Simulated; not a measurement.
What each level of theory costs: C8H8, SMILES C=Cc1ccccc1, on Neoverse N1 cores, threads left to the program

All times were clocked for whole runs of the program, start-up included, one run at a time with no other job on the machine: an Arm Neoverse N1 node (56 of its 64 cores, memory capped at 64 GiB); an Intel Xeon 6975P-C node (Granite Rapids, 96 cores, 192 hardware threads, 360 GiB); a node with eight NVIDIA H100 80GB cards and 96 AMD EPYC 7R13 cores; a node with four NVIDIA GB300 Max-Q cards and 144 Grace (Neoverse V2) cores; a node with four NVIDIA GB200 cards and 144 Grace (Neoverse V2) cores. Times and memory are rounded to two significant figures, and ratios are formed from the unrounded values. A row is a single run, so small differences between rows aren't established. System services beside the runs took up to 4 cores (rounded up). Runs with a thread on every core shared the cores with them. Precision is the program's default, which can work at lower precision in parts of a run. Card memory is the largest of readings taken every 0.4 s, so short peaks can be missed, and it isn't given for runs under about 3 s. It shows what a run took, which needn't be the least that it can run in: the program holds more work at once where threads and free memory allow. The program fits or factors the two-electron integrals of a Gaussian basis by default. It has two schemes, and a run can build a set of factors by either or by both: the log gives each set's size, with a bound on the integrals' error for one scheme and none for the other.

The first rung is HF.

Commands are shown without the flags for output files and display.

- atoms: 16
- electrons: 56
- basis: def2-tzvp
- basis functions: 296
- integral factors (in one run; the count can differ a little by machine): 2216 (no error bound)

The input file:

```yaml
crystal:
  periodic: [false, false, false]
  atoms:
    - { symbol: C, position_ang: [-2.7600, -0.7500, -0.2900] }
    - { symbol: C, position_ang: [-1.9000, 0.2700, -0.1600] }
    - { symbol: C, position_ang: [-0.4400, 0.1700, -0.0300] }
    # ... 12 more atoms, left out here ...
    - { symbol: H, position_ang: [-0.2000, 2.3200, 0.1000] }
basis:
  gaussian: { orbitals: def2-tzvp }
hamiltonian: { xc: hf }
```

Command for every rung:

```bash
taskset -c 8-63 dft run input.yaml --backend cpu --max-ram 64GiB
```

Lines that stand in the other rungs' inputs in place of, or beside, those above:

```yaml
# PBE
hamiltonian: { xc: pbe }
# r2SCAN
hamiltonian: { xc: r2scan }
# PBE0
hamiltonian: { xc: pbe0 }
# wB97M-V
hamiltonian: { xc: { name: wB97M-V } }
# MP2
correlation: { method: mp2 }
# (no hamiltonian line)
# RPA on PBE0
hamiltonian: { xc: pbe0 }
correlation: { method: rpa }
# CCSD(T)
correlation: { method: ccsd_t }
# (no hamiltonian line)
```

| level | wall time | stage clocks | of them the mean-field stage | outside them | integral factors | SCF iterations | threads | host memory (GiB) | remarks |
| --- | --- | --- | --- | --- | --- | --- | --- | --- | --- |
| PBE | 1.2 s | 1.1 s |  | 0.099 s | 1792 (no error bound) | 22 | 56 | 0.65 |  |
| HF | 1.3 s | 1.2 s |  | 0.092 s | 2216 (no error bound) | 15 | 56 | 1.4 |  |
| PBE0 | 1.4 s | 1.3 s |  | 0.10 s | 1792 (no error bound) | 20 | 56 | 0.96 |  |
| r2SCAN | 2.1 s | 2.0 s |  | 0.12 s | 1792 (no error bound) | 21 | 56 | 0.76 |  |
| MP2 | 2.3 s | 2.2 s | 2.1 s | 0.11 s | 1986 (error up to 1.2e-3 eV) | 20 | 56 | 1.1 | restricted state unstable |
| wB97M-V | 3.2 s | 3.0 s |  | 0.15 s | 1792 (no error bound) and 478 (error up to 1.3e-5 eV) | 18 | 56 | 1.4 |  |
| CCSD(T) | 71 s | 70 s | 2.3 s | 1.5 s | 1986 (error up to 1.2e-3 eV) | 28 | 56 | 11 | restricted state unstable |

The stage clocks are the program's own, summed: the mean-field stage and the correlated steps. The mean-field stage is one clock over all work up to the reference state: integrals, SCF, tests for a lower state where a run makes them, the wait for a card to open. The correlated steps include the solver's set-up. Outside lie the rest of start-up and exit.

SCF iterations count the mean-field evaluations that the program logged over all starts and steps, those after a first convergence included. Functionals ending in -V hold the non-local VV10 term, a sum over pairs of grid points whose cost follows the grid and not the basis. Correlated methods freeze the cores.

«restricted state unstable»: the stability test found that unrestricted orbitals would lower the mean field; the run kept the restricted one. A row without this remark may not have been tested. «workers unbound»: the program didn't bind its workers to cores in this run.

The logs of these runs don't tell the arithmetic, which the program chooses by machine, so the machines needn't compute or store alike. On CPUs coupled cluster can use a molecule's symmetry and on cards it can't; its CPU runs here are of geometries without exact symmetry.

The correlated rungs have a mean-field stage of their own, with their own integral factors and tests, which can cost more than the first rung's, so the added time isn't the cost of correlation alone.

Of the 71 s of CCSD(T), the CCSD cycles take 15 s and (T) 49 s.

The first rung takes only 1.3 s, 1.2 s of it on the stage clocks, in a single run. That is too short to divide by, since fixed costs and noise weigh heavily on it, so no ratios to it are given. The cost of one level against another in a larger system can differ much from what these times suggest.

The same inputs on other machines (Xeon 6975P-C cores, threads left to the program: dft run input.yaml --backend cpu; 1 × H100: dft run input.yaml --backend cuda --devices 1; 1 × GB300: dft run input.yaml --backend cuda --devices 1; 1 × GB200: dft run input.yaml --backend cuda --devices 1). Wall time, with the stage clocks in brackets, then large parts of it, card memory and remarks (warnings on the input's settings that the first machine's log also gives are left out). A blank cell is a run that wasn't made, didn't finish or can't be compared:

| level | Xeon 6975P-C cores | 1 × H100 | 1 × GB300 | 1 × GB200 |
| --- | --- | --- | --- | --- |
| CCSD(T) | 9.7 s (8.8 s; mean-field stage 1.6 s; CCSD cycles 2.7 s; (T) 3.7 s; restricted state unstable; workers unbound) | 3.9 s (2.8 s; mean-field stage 1.1 s; CCSD cycles 0.54 s; (T) 0.88 s; 16 GiB; restricted state unstable) | 4.9 s (4.0 s; mean-field stage 2.7 s; CCSD cycles 0.50 s; (T) 0.50 s; 18 GiB; restricted state unstable) | 4.3 s (3.6 s; mean-field stage 2.5 s; (T) 0.50 s; 17 GiB; restricted state unstable) |
| HF | 0.79 s (0.72 s; workers unbound) | 1.8 s (0.75 s) | 2.5 s (1.8 s) | 1.9 s (1.3 s) |
| MP2 | 1.5 s (1.4 s; mean-field stage 1.4 s; restricted state unstable; workers unbound) | 2.1 s (1.0 s; mean-field stage 1.0 s; restricted state unstable) | 3.1 s (2.4 s; mean-field stage 2.4 s; 2.9 GiB; restricted state unstable) | 2.5 s (1.9 s; mean-field stage 1.9 s; restricted state unstable) |
| PBE | 0.63 s (0.56 s; workers unbound) | 1.9 s (0.85 s) | 2.9 s (2.2 s) | 2.6 s (2.0 s) |
| PBE0 | 0.78 s (0.70 s; workers unbound) | 2.0 s (0.90 s) | 3.3 s (2.6 s; 2.9 GiB) | 2.5 s (1.8 s) |
| RPA on PBE0 | 1.8 s (1.7 s; mean-field stage 1.3 s; workers unbound) | 2.7 s (1.5 s; mean-field stage 1.3 s) | 4.6 s (3.9 s; mean-field stage 3.7 s; 5.2 GiB) | 3.3 s (2.7 s; mean-field stage 2.6 s; 3.2 GiB) |
| r2SCAN | 0.85 s (0.78 s; workers unbound) | 2.0 s (1.0 s) | 3.9 s (3.2 s; 2.9 GiB) | 2.6 s (2.0 s) |
| wB97M-V | 1.5 s (1.4 s; workers unbound) | 2.6 s (1.5 s) | 5.5 s (4.9 s; 3.2 GiB) | 3.2 s (2.5 s; 3.4 GiB) |

On some of these machines the first rung is short, so ratios to it would be rough, and on cards its stage clocks hold the wait for the card to open.

Task: How long does RPA on PBE0 take on Neoverse N1 cores, threads left to the program?

Result: 3.3 s, against 1.3 s for the first rung, in 22 SCF iterations against 15; peak host memory 1.3 GiB. The mean-field stage takes 2.3 s, the correlated steps 0.87 s. Its integral factors: 1986 (error up to 1.2e-3 eV); in the first rung: 2216 (no error bound).
